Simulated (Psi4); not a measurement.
**CuF (SMILES [F][Cu]) at PBE0/def2-SVP**

What is the vertical ionisation energy of CuF at PBE0/def2-SVP? 

Program for the calculation: Psi4 1.11.

2 further runs of the same task are left out: 2 set aside as unsound or not needed. Runs told in other sessions of the task aren't counted.

## (1) Starting point

CuF has 2 atoms, charge 0, and is taken as a singlet. As SMILES, `[F][Cu]`. The coordinates come from a PBE0-D4/def2-TZVP relaxation.

Bond lengths: F1–Cu2 1.765 Å.

## (2) A single-point energy at PBE0/def2-SVP

input.inp

```
memory 1600 MB

molecule mol {
  0 1
  F      0.751010    -0.268940     0.377080
  Cu    -0.751010     0.268940    -0.377080
  symmetry c1
}

set {
  basis                def2-SVP
  puream               true
  scf_type             pk
  dft_radial_points    99
  dft_spherical_points 590
}

e, wfn = energy('pbe0', return_wfn=True)
```

Command:

```
$ psi4 input.inp input.out -n 1
```

input.out:

```text
[...]
  Running in c1 symmetry.
[...]
  Nuclear repulsion =   78.265944935116750
[...]
  Multiplicity = 1
[...]
  Nalpha       = 19
  Nbeta        = 19
[...]
    Number of basis functions: 45
[...]
   @RKS iter   1: -1737.75583441674758   -1.05639e+00   4.49975e-02 DIIS/ADIIS
[...]
   @RKS iter  13: -1739.68458041185750   -2.02242e-08   1.38059e-07 DIIS
[...]
    Orbital Energies [Eh]
    ---------------------
    Doubly Occupied:
       1A   -323.333879     2A    -38.936176     3A    -34.116375
       4A    -34.116128     5A    -34.116128     6A    -24.632849
       7A     -4.339952     8A     -2.824415     9A     -2.817270
      10A     -2.817270    11A     -1.023082    12A     -0.361181
      13A     -0.329126    14A     -0.329126    15A     -0.283644
      16A     -0.283644    17A     -0.256975    18A     -0.256975
      19A     -0.245104
[...]
  @RKS Final Energy: -1739.68458041185750
   => Energetics <=
    Nuclear Repulsion Energy =             78.2659449351167495
    One-Electron Energy =               -2584.0247873107909982
    Two-Electron Energy =                 824.5397300783058654
    DFT Exchange-Correlation Energy =     -58.4654681144892052
    Empirical Dispersion Energy =           0.0000000000000000
    VV10 Nonlocal Energy =                  0.0000000000000000
    Total Energy =                      -1739.6845804118574961
[...]
 Multipole Moments:
 ------------------------------------------------------------------------------------
     Multipole            Electronic (a.u.)      Nuclear  (a.u.)        Total (a.u.)
 ------------------------------------------------------------------------------------
 L = 1.  Multiply by 2.5417464519 to convert [e a0] to [Debye]
 Dipole X            :         -0.0000000           -0.0000000           -0.0000000
 Dipole Y            :         -0.0000000            0.0000000           -0.0000000
 Dipole Z            :         -2.6840303            0.6273555           -2.0566748
 Magnitude           :                                                    2.0566748
[...]
```

Run time: 2.6 s. Hardware: 1 thread of Intel Xeon 6975P-C (Granite Rapids), shared host; peak memory 0.35 GiB.

## (3) The doublet cation

job.dat

```
memory 1600 MB

molecule m {
  1 2
  F      0.751010    -0.268940     0.377080
  Cu    -0.751010     0.268940    -0.377080
  units angstrom
  symmetry c1
}

set {
  basis def2-SVP
  reference uks
  puream true
  scf_type pk
  dft_radial_points 99
  dft_spherical_points 590
  maxiter 100
}

energy_value = energy("pbe0")
print_variables()
```

Command:

```
$ psi4 job.dat job.out -n 1
```

job.out:

```text
[...]
  Running in c1 symmetry.
[...]
  Nuclear repulsion =   78.265944935116750
[...]
  Multiplicity = 2
[...]
  Nalpha       = 19
  Nbeta        = 18
[...]
    Number of basis functions: 45
[...]
   @UKS iter   1: -1737.22800282893468   -5.28555e-01   4.67082e-02 ADIIS/DIIS
[...]
   @UKS iter  13: -1739.31550821952760   -2.59615e-09   8.42519e-07 DIIS
[...]
   @S^2 Observed:                7.552399445E-01
[...]
    Orbital Energies [Eh]
    ---------------------
    Alpha Occupied:
       1A   -323.753967     2A    -39.361964     3A    -34.548807
       4A    -34.546095     5A    -34.528026     6A    -25.060976
       7A     -4.770442     8A     -3.263191     9A     -3.262402
      10A     -3.223859    11A     -1.443395    12A     -0.772494
      13A     -0.769225    14A     -0.726919    15A     -0.705984
      16A     -0.695988    17A     -0.695536    18A     -0.658075
      19A     -0.649095
    Alpha Virtual:
      20A     -0.366710    21A     -0.177938    22A     -0.169703
      23A     -0.097986    24A     -0.048432    25A      0.668168
[...]
  @UKS Final Energy: -1739.31550821952760
   => Energetics <=
    Nuclear Repulsion Energy =             78.2659449351167495
    One-Electron Energy =               -2568.6274401148712059
    Two-Electron Energy =                 809.1985446862217941
    DFT Exchange-Correlation Energy =     -58.1525577259950097
    Empirical Dispersion Energy =           0.0000000000000000
    VV10 Nonlocal Energy =                  0.0000000000000000
    Total Energy =                      -1739.3155082195276009
  UHF NO Occupations:
  HONO-2 :   17  A 1.9996820
  HONO-1 :   18  A 1.9979428
[...]
 Multipole Moments:
 ------------------------------------------------------------------------------------
     Multipole            Electronic (a.u.)      Nuclear  (a.u.)        Total (a.u.)
 ------------------------------------------------------------------------------------
 L = 1.  Multiply by 2.5417464519 to convert [e a0] to [Debye]
 Dipole X            :         -0.0000000           -0.0000000           -0.0000000
 Dipole Y            :         -0.0000000            0.0000000           -0.0000000
 Dipole Z            :         -2.2309017            0.6273555           -1.6035462
 Magnitude           :                                                    1.6035462
[...]
```

Run time: 3.3 s. Hardware: 1 thread of Intel Xeon 6975P-C (Granite Rapids), shared host; peak memory 0.35 GiB.

## (4) Summary of results

Level: PBE0/def2-SVP.

```
                                          quantity           value
                         singlet CuF: total energy  -1739.68458 Eh
                        singlet CuF: dipole moment          5.23 D
                          singlet CuF: HOMO energy        -6.67 eV
                          singlet CuF: LUMO energy        -2.46 eV
                        singlet CuF: HOMO–LUMO gap         4.21 eV
                      doublet cation: total energy  -1739.31551 Eh
doublet cation: HOMO energy (highest over α and β)       -17.26 eV
 doublet cation: LUMO energy (lowest over α and β)       -13.38 eV
                              doublet cation: ⟨S²⟩           0.755
vertical ionisation energy (to the doublet cation)       10.043 eV
```

In words: The vertical ionisation energy comes to 10.04 eV (969 kJ/mol). The negative HOMO energy of the first species, 6.67 eV, lies 3.37 eV below that difference.
